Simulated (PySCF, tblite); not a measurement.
# C₂H₅P: metal-cation adducts, NMR shifts, part 2 of 4

tblite 0.8.0 and PySCF 2.14.0. Atoms count from 0. The steps go on from the part before.

### Step 11. Single point (C2H5CuP+): wB97X-D3(BJ)/def2-TZVP

Geometry: PBE0-D3(BJ)/def2-SVP.

Job settings and geometry (Å):

```
{"job": {"kind": "sp", "xc": "wB97X", "basis": "def2-TZVP", "d3": "d3bj", "grid": 2}, "charge": 1, "multiplicity": 1}
C      1.211535     0.038962     0.206842
C      0.151705    -0.502519    -0.397367
P     -1.534117    -0.300874     0.197509
H      2.217682    -0.131436    -0.187533
H      1.131685     0.666990     1.099827
H      0.263484    -1.131826    -1.287541
H     -2.233178     0.395446    -0.820172
H     -1.448823     0.688899     1.205351
Cu    -2.594896    -2.132405     0.850724
```

The log of the run:

```text
coarse grid: 36576 points
cycle   1  E = -2060.4506686038  dE =  5.919e-01  |g| = 2.331e+00  |ddm| = 2.293e+00
cycle   2  E = -2059.6672983295  dE =  7.834e-01  |g| = 4.132e+00  |ddm| = 1.727e+00
cycle   3  E = -2060.8979322749  dE = -1.231e+00  |g| = 3.030e-01  |ddm| = 9.798e-01
cycle   4  E = -2060.9076164890  dE = -9.684e-03  |g| = 3.817e-02  |ddm| = 1.624e-01
cycle   5  E = -2060.9079814437  dE = -3.650e-04  |g| = 1.827e-02  |ddm| = 4.228e-02
cycle   6  E = -2060.9080911946  dE = -1.098e-04  |g| = 5.905e-03  |ddm| = 1.847e-02
cycle   7  E = -2060.9081105153  dE = -1.932e-05  |g| = 3.506e-03  |ddm| = 9.385e-03
cycle   8  E = -2060.9081164921  dE = -5.977e-06  |g| = 1.125e-03  |ddm| = 6.084e-03
final grid: 74240 points
cycle   9  E = -2060.9081102778  dE = -8.676e-07  |g| = 1.402e-03  |ddm| = 2.456e-03
cycle  10  E = -2060.9081101542  dE =  1.236e-07  |g| = 3.041e-03  |ddm| = 1.766e-03
cycle  11  E = -2060.9081108459  dE = -6.917e-07  |g| = 3.026e-04  |ddm| = 7.193e-04
cycle  12  E = -2060.9081109815  dE = -1.356e-07  |g| = 2.128e-04  |ddm| = 9.993e-04
cycle  13  E = -2060.9081110423  dE = -6.080e-08  |g| = 2.995e-05  |ddm| = 1.117e-03
cycle  14  E = -2060.9081110427  dE = -4.193e-10  |g| = 1.275e-05  |ddm| = 4.812e-05
converged SCF energy = -2060.9081110427
```

Wall time 12 s (1 thread of Intel Xeon Platinum 8259CL at 2.50GHz, shared host); peak memory 0.73 GiB.

### Step 12. Relaxing the molecule with GFN2-xTB

This step treats C2H5CuP+, `C=CP.[Cu+]`.

Job settings and geometry (Å):

```
{"job": {"kind": "relax", "xc": "GFN2-xTB", "basis": "xTB"}, "charge": 1, "multiplicity": 1}
C      1.256800     0.145400     0.158900
C      0.155300    -0.403100    -0.417100
P     -1.505300    -0.458100     0.298800
H      2.231800     0.051900    -0.300100
H      1.172500     0.741000     1.093600
H      0.282200    -1.007800    -1.317000
H     -2.171700     0.273500    -0.767400
H     -1.392800     0.698400     1.152000
Cu     0.371200    -2.309800     0.613700
```

The log of the run:

```text
step      E/eV     max force
  0    -346.68255    1.548
  1    -346.76463    0.694
  2    -346.80725    0.660
  3    -346.82284    0.512
  4    -346.85836    0.535
  5    -346.87305    0.458
  6    -346.88105    0.401
  7    -346.89105    0.435
  8    -346.90534    0.552
  9    -346.92781    0.772
 10    -346.95122    0.679
 11    -346.97390    0.352
 12    -346.98392    0.385
 13    -346.99337    0.352
 14    -347.00383    0.312
 15    -347.01137    0.258
 16    -347.01641    0.227
 17    -347.02065    0.254
 18    -347.02538    0.219
 19    -347.02974    0.219
 20    -347.03347    0.190
 21    -347.03668    0.162
 22    -347.03967    0.200
 23    -347.04268    0.192
 24    -347.04578    0.230
 25    -347.04893    0.210
 26    -347.05223    0.187
 27    -347.05572    0.206
 28    -347.05949    0.202
 29    -347.06365    0.202
 30    -347.06814    0.181
 31    -347.07171    0.181
 32    -347.07338    0.090
 33    -347.07382    0.067
 34    -347.07413    0.047
 35    -347.07435    0.043
 36    -347.07475    0.044
 37    -347.07499    0.040
 38    -347.07515    0.036
 39    -347.07523    0.034
 40    -347.07533    0.025
 41    -347.07543    0.030
 42    -347.07553    0.029
 43    -347.07562    0.023
 44    -347.07569    0.021
 45    -347.07575    0.021
 46    -347.07581    0.022
 47    -347.07587    0.018
 48    -347.07590    0.014
 49    -347.07592    0.010
```

Relaxation path: (not every step is listed)

| step | energy from step 0 (eV) | largest force (eV/Å) |
| --- | --- | --- |
| 0 | 0.0000 | 1.5483 |
| 1 | -0.0821 | 0.6937 |
| 2 | -0.1247 | 0.6597 |
| 3 | -0.1403 | 0.5120 |
| 4 | -0.1758 | 0.5353 |
| 5 | -0.1905 | 0.4583 |
| 6 | -0.1985 | 0.4012 |
| 7 | -0.2085 | 0.4347 |
| 8 | -0.2228 | 0.5519 |
| 11 | -0.2914 | 0.3525 |
| 14 | -0.3213 | 0.3120 |
| 17 | -0.3381 | 0.2540 |
| 20 | -0.3509 | 0.1901 |
| 23 | -0.3601 | 0.1916 |
| 26 | -0.3697 | 0.1867 |
| 29 | -0.3811 | 0.2017 |
| 32 | -0.3908 | 0.0902 |
| 35 | -0.3918 | 0.0428 |
| 38 | -0.3926 | 0.0360 |
| 41 | -0.3929 | 0.0300 |
| 44 | -0.3931 | 0.0213 |
| 45 | -0.3932 | 0.0214 |
| 46 | -0.3933 | 0.0223 |
| 47 | -0.3933 | 0.0178 |
| 48 | -0.3933 | 0.0138 |
| 49 | -0.3934 | 0.0095 |

Close pairs (by a distance rule), those that changed most:

| bond | before (Å) | after (Å) | change (Å) |
| --- | --- | --- | --- |
| C0–Cu8 | 2.649 | 2.214 | -0.435 |
| P2–Cu8 | 2.655 | 2.321 | -0.334 |
| C1–Cu8 | 2.178 | 2.076 | -0.102 |
| P2–H6 | 1.455 | 1.383 | -0.072 |
| P2–H7 | 1.442 | 1.386 | -0.056 |
| C1–P2 | 1.809 | 1.856 | +0.047 |
| C0–H4 | 1.112 | 1.085 | -0.026 |
| C1–H5 | 1.092 | 1.085 | -0.007 |

The final coordinates are the input of the step that follows.

### Step 13. Infrared spectrum with GFN2-xTB

Job settings and geometry (Å):

```
{"job": {"kind": "ir", "xc": "GFN2-xTB", "basis": "xTB"}, "charge": 1, "multiplicity": 1}
C      1.344590    -0.061757     0.194140
C      0.188761    -0.294467    -0.469382
P     -1.447145    -0.418090     0.398341
H      2.289396    -0.014644    -0.326516
H      1.351051     0.299772     1.217219
H      0.209803    -0.504925    -1.533477
H     -2.276641    -0.260147    -0.696909
H     -1.547360     0.877877     0.879083
Cu     0.287496    -1.892221     0.852746
```

The log of the run:

```text
mode    cm-1     km/mol
  1     106.1      0.62
  2     172.1     11.51
  3     204.0      7.69
  4     229.5      4.18
  5     317.4      2.42
  6     552.1      7.24
  7     641.5      6.28
  8     776.6      9.68
  9     795.4     13.60
 10     915.5     22.19
 11     977.9     29.93
 12     996.3     10.75
 13    1079.9     35.02
 14    1210.2      4.75
 15    1358.9      9.15
 16    1535.6     11.25
 17    2346.8     15.59
 18    2394.6     32.66
 19    3017.7     11.21
 20    3022.4      1.88
 21    3096.1      8.27
ZPE 153.997  H(298)-E 173.037  G(298)-E 74.176 kJ/mol  S 331.58 J/(mol K)
```

Which atoms move in the most intense modes:

| cm⁻¹ | km/mol | atoms |
| --- | --- | --- |
| 172 | 11.5 | C0 27 %, H4 15 %, C1 14 %, H5 12 % |
| 795 | 13.6 | H6 45 %, H7 30 % |
| 916 | 22.2 | H3 59 %, C0 18 % |
| 978 | 29.9 | H5 41 %, H4 38 % |
| 1080 | 35.0 | H6 49 %, H7 47 % |
| 1536 | 11.2 | C0 45 %, C1 37 % |
| 2347 | 15.6 | H7 78 %, H6 19 % |
| 2395 | 32.7 | H6 78 %, H7 19 % |

### Step 14. Optimising the geometry at PBE0-D3(BJ)/def2-SVP

This step treats C₂H₅CuP+, `C=CP.[Cu+]`.

Settings changed since step 13:

```diff
@@ -1,2 +1,2 @@
-{"job": {"kind": "ir", "xc": "GFN2-xTB", "basis": "xTB"}, "charge": 1, "multiplicity": 1}
+{"job": {"xc": "PBE0", "basis": "def2-SVP", "d3": "d3bj", "grid": 1, "kind": "geom"}, "charge": 1, "multiplicity": 1}
 C      1.344590    -0.061757     0.194140
```

The log of the run:

```text
step   0  E = -2059.94726465  max force = 0.012734
step   1  E = -2059.94957916  max force = 0.006359
step   2  E = -2059.95038451  max force = 0.002811
step   3  E = -2059.95043935  max force = 0.000385
step   4  E = -2059.95044345  max force = 0.000163
optimisation converged
```

It took 27 s on 1 thread of Intel Xeon Platinum 8259CL at 2.50GHz, shared host.

Relaxation path:

| step | energy from step 0 (eV) | largest force component (eV/Å) |
| --- | --- | --- |
| 0 | 0.0000 | 0.6548 |
| 1 | -0.0630 | 0.3270 |
| 2 | -0.0849 | 0.1445 |
| 3 | -0.0864 | 0.0198 |
| 4 | -0.0865 | 0.0084 |

Distances of close pairs at the start and the end, largest changes first:

| bond | before (Å) | after (Å) | change (Å) |
| --- | --- | --- | --- |
| C0–Cu8 | 2.214 | 2.291 | +0.077 |
| C1–Cu8 | 2.076 | 2.133 | +0.057 |
| P2–Cu8 | 2.321 | 2.363 | +0.042 |
| P2–H7 | 1.386 | 1.417 | +0.031 |
| P2–H6 | 1.383 | 1.413 | +0.031 |
| C0–H3 | 1.080 | 1.094 | +0.015 |
| C0–H4 | 1.085 | 1.099 | +0.014 |
| C1–H5 | 1.085 | 1.099 | +0.014 |

The final coordinates are the input of the step that follows.

| at the end point | value |
| --- | --- |
| point group (found at 0.08 Å tolerance) | C1 |
| rotational constants (GHz, main isotopes) | 5.565, 3.488, 2.359 |

### Step 15. Harmonic vibrations (C₂H₅CuP+): PBE0-D3(BJ)/def2-SVP

Job settings and geometry (Å):

```
{"job": {"xc": "PBE0", "basis": "def2-SVP", "d3": "d3bj", "grid": 2, "kind": "hessian"}, "charge": 1, "multiplicity": 1}
C      1.366663    -0.051883     0.206844
C      0.205456    -0.274000    -0.468115
P     -1.451819    -0.360499     0.349999
H      2.328855    -0.089684    -0.313343
H      1.385644     0.314333     1.243289
H      0.247323    -0.529488    -1.535963
H     -2.322249    -0.279847    -0.760750
H     -1.598725     0.927096     0.923149
Cu     0.236107    -1.927899     0.878482
```

The log of the run:

```text
coarse grid: 36576 points
cycle   1  E = -2059.2650928991  dE =  8.159e-01  |g| = 2.180e+00  |ddm| = 3.556e+00
cycle   2  E = -2058.1063254160  dE =  1.159e+00  |g| = 2.799e+00  |ddm| = 5.104e+00
cycle   3  E = -2059.9032645358  dE = -1.797e+00  |g| = 4.098e-01  |ddm| = 4.311e+00
cycle   4  E = -2059.9257750300  dE = -2.251e-02  |g| = 2.945e-01  |ddm| = 7.153e-01
cycle   5  E = -2059.9499827920  dE = -2.421e-02  |g| = 3.969e-02  |ddm| = 3.516e-01
cycle   6  E = -2059.9503421363  dE = -3.593e-04  |g| = 2.049e-02  |ddm| = 5.782e-02
cycle   7  E = -2059.9504232897  dE = -8.115e-05  |g| = 9.631e-03  |ddm| = 2.337e-02
cycle   8  E = -2059.9504393477  dE = -1.606e-05  |g| = 4.689e-03  |ddm| = 9.998e-03
cycle   9  E = -2059.9504433686  dE = -4.021e-06  |g| = 5.490e-04  |ddm| = 5.594e-03
final grid: 74240 points
cycle  10  E = -2059.9504505858  dE =  8.893e-08  |g| = 1.055e-03  |ddm| = 1.972e-03
cycle  11  E = -2059.9504499565  dE =  6.293e-07  |g| = 2.333e-03  |ddm| = 2.911e-03
cycle  12  E = -2059.9504507681  dE = -8.116e-07  |g| = 1.230e-04  |ddm| = 1.923e-03
cycle  13  E = -2059.9504507727  dE = -4.661e-09  |g| = 1.935e-05  |ddm| = 1.847e-04
cycle  14  E = -2059.9504507729  dE = -1.110e-10  |g| = 5.282e-06  |ddm| = 2.744e-05
cycle  15  E = -2059.9504507729  dE = -2.046e-11  |g| = 1.880e-06  |ddm| = 1.832e-05
converged SCF energy = -2059.9504507729

mode    cm-1
  1     114.3
  2     189.4
  3     233.5
  4     273.8
  5     323.2
  6     570.9
  7     660.8
  8     764.6
  9     800.1
 10     968.2
 11    1012.9
 12    1031.7
 13    1073.3
 14    1264.1
 15    1392.7
 16    1596.8
 17    2473.7
 18    2513.3
 19    3128.5
 20    3175.4
 21    3253.4
ZPE 160.387  H(298)-E 178.904  G(298)-E 81.092 kJ/mol  S 328.06 J/(mol K)
```

Wall time 2.5 min (1 thread of Intel Xeon Platinum 8259CL at 2.50GHz, shared host); peak memory 1.5 GiB.

Zero-point energy 160.39 kJ/mol (xTB gave 154.00).

### Step 16. Single point (C₂H₅CuP+): wB97X-D3(BJ)/def2-TZVP

Geometry: PBE0-D3(BJ)/def2-SVP.

Settings changed since step 15:

```diff
@@ -1,2 +1,2 @@
-{"job": {"xc": "PBE0", "basis": "def2-SVP", "d3": "d3bj", "grid": 2, "kind": "hessian"}, "charge": 1, "multiplicity": 1}
+{"job": {"kind": "sp", "xc": "wB97X", "basis": "def2-TZVP", "d3": "d3bj", "grid": 2}, "charge": 1, "multiplicity": 1}
 C      1.366663    -0.051883     0.206844
```

The log of the run:

```text
coarse grid: 36576 points
cycle   1  E = -2060.3389141953  dE =  7.646e-01  |g| = 2.527e+00  |ddm| = 2.404e+00
cycle   2  E = -2059.4022313714  dE =  9.367e-01  |g| = 4.469e+00  |ddm| = 2.045e+00
cycle   3  E = -2060.8730427474  dE = -1.471e+00  |g| = 3.870e-01  |ddm| = 1.169e+00
cycle   4  E = -2060.8891227764  dE = -1.608e-02  |g| = 4.444e-02  |ddm| = 2.266e-01
cycle   5  E = -2060.8896409810  dE = -5.182e-04  |g| = 1.677e-02  |ddm| = 5.388e-02
cycle   6  E = -2060.8897398320  dE = -9.885e-05  |g| = 7.735e-03  |ddm| = 1.863e-02
cycle   7  E = -2060.8897643642  dE = -2.453e-05  |g| = 3.155e-03  |ddm| = 1.204e-02
cycle   8  E = -2060.8897693398  dE = -4.976e-06  |g| = 8.156e-04  |ddm| = 6.637e-03
final grid: 74240 points
cycle   9  E = -2060.8897836875  dE = -5.340e-07  |g| = 1.077e-03  |ddm| = 2.144e-03
cycle  10  E = -2060.8897835898  dE =  9.769e-08  |g| = 2.343e-03  |ddm| = 1.469e-03
cycle  11  E = -2060.8897840044  dE = -4.146e-07  |g| = 2.011e-04  |ddm| = 5.893e-04
cycle  12  E = -2060.8897840903  dE = -8.595e-08  |g| = 9.405e-05  |ddm| = 1.049e-03
cycle  13  E = -2060.8897841030  dE = -1.268e-08  |g| = 2.174e-05  |ddm| = 4.870e-04
cycle  14  E = -2060.8897841034  dE = -4.038e-10  |g| = 1.262e-05  |ddm| = 5.236e-05
converged SCF energy = -2060.8897841034
```

Run time: 11 s. Hardware: 1 thread of Intel Xeon Platinum 8259CL at 2.50GHz, shared host; peak memory 0.75 GiB.

### Step 17. Relaxing the molecule with GFN2-xTB

This step treats C2H5KP+, `C=CP.[K+]`.

Job settings and geometry (Å):

```
{"job": {"kind": "relax", "xc": "GFN2-xTB", "basis": "xTB"}, "charge": 1, "multiplicity": 1}
C      1.256800     0.145400     0.158900
C      0.155300    -0.403100    -0.417100
P     -1.505300    -0.458100     0.298800
H      2.231800     0.051900    -0.300100
H      1.172500     0.741000     1.093600
H      0.282200    -1.007800    -1.317000
H     -2.171700     0.273500    -0.767400
H     -1.392800     0.698400     1.152000
K      2.293800    -1.998000     1.811100
```

The log of the run:

```text
step      E/eV     max force
  0    -248.39624    1.392
  1    -248.45558    0.824
  2    -248.48533    0.463
  3    -248.49501    0.344
  4    -248.50636    0.403
  5    -248.51583    0.318
  6    -248.52103    0.206
  7    -248.52409    0.189
  8    -248.52681    0.183
  9    -248.53013    0.223
 10    -248.53388    0.229
 11    -248.53740    0.167
 12    -248.54033    0.137
 13    -248.54274    0.156
 14    -248.54490    0.140
 15    -248.54698    0.123
 16    -248.54893    0.126
 17    -248.55091    0.135
 18    -248.55315    0.166
 19    -248.55595    0.214
 20    -248.55973    0.237
 21    -248.56502    0.242
 22    -248.57300    0.336
 23    -248.58759    0.586
 24    -248.60351    0.774
 25    -248.62926    0.734
 26    -248.67067    0.701
 27    -248.71424    1.182
 28    -248.74906    0.947
 29    -248.80126    0.656
 30    -248.85004    0.500
 31    -248.86471    0.395
 32    -248.88057    0.363
 33    -248.89683    0.290
 34    -248.90881    0.256
 35    -248.91537    0.232
 36    -248.92032    0.216
 37    -248.92847    0.195
 38    -248.93504    0.199
 39    -248.93863    0.173
 40    -248.94060    0.131
 41    -248.94305    0.145
 42    -248.94716    0.159
 43    -248.95316    0.207
 44    -248.95917    0.229
 45    -248.96345    0.236
 46    -248.96760    0.245
 47    -248.97215    0.232
 48    -248.97693    0.256
 49    -248.98218    0.277
 50    -248.98644    0.198
 51    -248.98916    0.136
 52    -248.99122    0.117
 53    -248.99326    0.155
 54    -248.99582    0.234
 55    -248.99972    0.274
 56    -249.00531    0.259
 57    -249.01116    0.190
 58    -249.01478    0.149
 59    -249.01618    0.088
 60    -249.01689    0.084
 61    -249.01774    0.082
 62    -249.01908    0.095
 63    -249.02065    0.082
 64    -249.02215    0.119
 65    -249.02353    0.105
 66    -249.02501    0.109
 67    -249.02676    0.121
 68    -249.02871    0.121
 69    -249.03008    0.111
 70    -249.03079    0.071
 71    -249.03111    0.048
 72    -249.03127    0.039
 73    -249.03145    0.058
 74    -249.03167    0.055
 75    -249.03188    0.039
 76    -249.03198    0.022
 77    -249.03202    0.016
 78    -249.03205    0.017
 79    -249.03210    0.029
 80    -249.03224    0.058
 81    -249.03257    0.102
 82    -249.03334    0.175
 83    -249.03476    0.284
 84    -249.03656    0.297
 85    -249.04015    0.151
 86    -249.04163    0.114
 87    -249.04206    0.139
 88    -249.04248    0.054
 89    -249.04264    0.033
 90    -249.04280    0.030
 91    -249.04287    0.018
 92    -249.04289    0.007
```

Step by step: (not every step is listed)

| step | energy from step 0 (eV) | largest force (eV/Å) |
| --- | --- | --- |
| 0 | 0.0000 | 1.3918 |
| 1 | -0.0593 | 0.8238 |
| 2 | -0.0891 | 0.4633 |
| 3 | -0.0988 | 0.3443 |
| 4 | -0.1101 | 0.4034 |
| 5 | -0.1196 | 0.3176 |
| 6 | -0.1248 | 0.2058 |
| 7 | -0.1278 | 0.1888 |
| 8 | -0.1306 | 0.1830 |
| 15 | -0.1507 | 0.1233 |
| 22 | -0.1768 | 0.3362 |
| 29 | -0.4050 | 0.6561 |
| 36 | -0.5241 | 0.2159 |
| 43 | -0.5569 | 0.2074 |
| 50 | -0.5902 | 0.1976 |
| 57 | -0.6149 | 0.1896 |
| 64 | -0.6259 | 0.1190 |
| 71 | -0.6349 | 0.0479 |
| 78 | -0.6358 | 0.0168 |
| 85 | -0.6439 | 0.1511 |
| 87 | -0.6458 | 0.1386 |
| 88 | -0.6462 | 0.0544 |
| 89 | -0.6464 | 0.0326 |
| 90 | -0.6466 | 0.0304 |
| 91 | -0.6466 | 0.0181 |
| 92 | -0.6466 | 0.0073 |

Distances of close pairs at the start and the end, largest changes first:

| bond | before (Å) | after (Å) | change (Å) |
| --- | --- | --- | --- |
| H3–K8 | 2.943 | 6.061 | +3.118 |
| C0–K8 | 2.898 | 5.217 | +2.319 |
| P2–K8 | 4.369 | 3.137 | -1.232 |
| P2–H6 | 1.455 | 1.388 | -0.067 |
| P2–H7 | 1.442 | 1.385 | -0.056 |
| C0–C1 | 1.359 | 1.324 | -0.035 |
| C0–H4 | 1.112 | 1.080 | -0.032 |
| C1–H5 | 1.092 | 1.085 | -0.006 |

The next job starts from the end point, and lists it.

### Step 18. Harmonic vibrations with GFN2-xTB

Job settings and geometry (Å):

```
{"job": {"kind": "ir", "xc": "GFN2-xTB", "basis": "xTB"}, "charge": 1, "multiplicity": 1}
C      1.299966     0.879072    -0.290408
C      0.583848    -0.222517    -0.452107
P     -0.684404    -0.772723     0.709878
H      2.049275     1.175507    -1.005342
H      1.166042     1.529379     0.561321
H      0.731938    -0.882500    -1.300727
H     -1.780882    -0.661749    -0.133154
H     -0.916454     0.433731     1.349936
K     -0.126737    -3.435049     2.273288
```

The log of the run:

```text
mode    cm-1     km/mol
  1      43.1      3.12
  2      76.3      4.05
  3     121.0      7.16
  4     244.9     19.08
  5     345.0      1.05
  6     515.9      5.19
  7     716.6      3.43
  8     807.8      7.51
  9     844.7     36.55
 10     905.3     23.03
 11     987.7     40.72
 12    1008.1      7.05
 13    1108.6     33.40
 14    1220.9      9.27
 15    1378.5      8.09
 16    1645.8      0.69
 17    2333.2     44.22
 18    2364.8     81.73
 19    3006.6      3.19
 20    3076.9      5.40
 21    3120.9      1.93
ZPE 154.752  H(298)-E 174.711  G(298)-E 72.509 kJ/mol  S 342.79 J/(mol K)
```

The strongest bands and the atoms that carry them (share of the mass-weighted mode):

| cm⁻¹ | km/mol | atoms |
| --- | --- | --- |
| 245 | 19.1 | H6 45 %, H7 40 % |
| 845 | 36.5 | H6 45 %, H7 30 %, C1 10 % |
| 905 | 23.0 | H3 58 %, H5 18 %, C0 15 % |
| 988 | 40.7 | H4 50 %, H5 37 % |
| 1109 | 33.4 | H7 48 %, H6 47 % |
| 1221 | 9.3 | H5 69 %, C1 11 % |
| 2333 | 44.2 | H6 85 %, H7 12 % |
| 2365 | 81.7 | H7 85 %, H6 12 % |

### Step 19. Relaxing the molecule at PBE0-D3(BJ)/def2-SVP

This step treats C2H5KP+, `C=CP.[K+]`.

Settings changed since step 18:

```diff
@@ -1,2 +1,2 @@
-{"job": {"kind": "ir", "xc": "GFN2-xTB", "basis": "xTB"}, "charge": 1, "multiplicity": 1}
+{"job": {"xc": "PBE0", "basis": "def2-SVP", "d3": "d3bj", "grid": 1, "kind": "geom"}, "charge": 1, "multiplicity": 1}
 C      1.299966     0.879072    -0.290408
```

The log of the run:

```text
step   0  E = -1019.66627799  max force = 0.015099
step   1  E = -1019.66932448  max force = 0.002898
step   2  E = -1019.66964565  max force = 0.000929
step   3  E = -1019.66966885  max force = 0.000384
step   4  E = -1019.66966423  max force = 0.000158
step   5  E = -1019.66966021  max force = 0.000052
step   6  E = -1019.66966295  max force = 0.000075
optimisation converged
```

Run time: 25 s. Hardware: 1 thread of Intel Xeon Platinum 8259CL at 2.50GHz, shared host.

The steps of the relaxation:

| step | energy from step 0 (eV) | largest force component (eV/Å) |
| --- | --- | --- |
| 0 | 0.0000 | 0.7764 |
| 1 | -0.0829 | 0.1490 |
| 2 | -0.0916 | 0.0478 |
| 3 | -0.0923 | 0.0197 |
| 4 | -0.0921 | 0.0081 |
| 5 | -0.0920 | 0.0027 |
| 6 | -0.0921 | 0.0039 |

Close pairs (by a distance rule), those that changed most:

| bond | before (Å) | after (Å) | change (Å) |
| --- | --- | --- | --- |
| P2–K8 | 3.137 | 3.294 | +0.156 |
| P2–H7 | 1.385 | 1.421 | +0.036 |
| P2–H6 | 1.388 | 1.423 | +0.036 |
| C0–H3 | 1.077 | 1.094 | +0.017 |
| C0–H4 | 1.080 | 1.095 | +0.015 |
| C1–H5 | 1.085 | 1.097 | +0.012 |
| C0–C1 | 1.324 | 1.334 | +0.011 |
| C1–P2 | 1.806 | 1.816 | +0.010 |

The final coordinates are the input of the step that follows.

| at the end point | value |
| --- | --- |
| point group (found at 0.08 Å tolerance) | C1 |
| rotational constants (GHz, main isotopes) | 9.229, 1.184, 1.097 |

(Continued in part 3 of 4.)
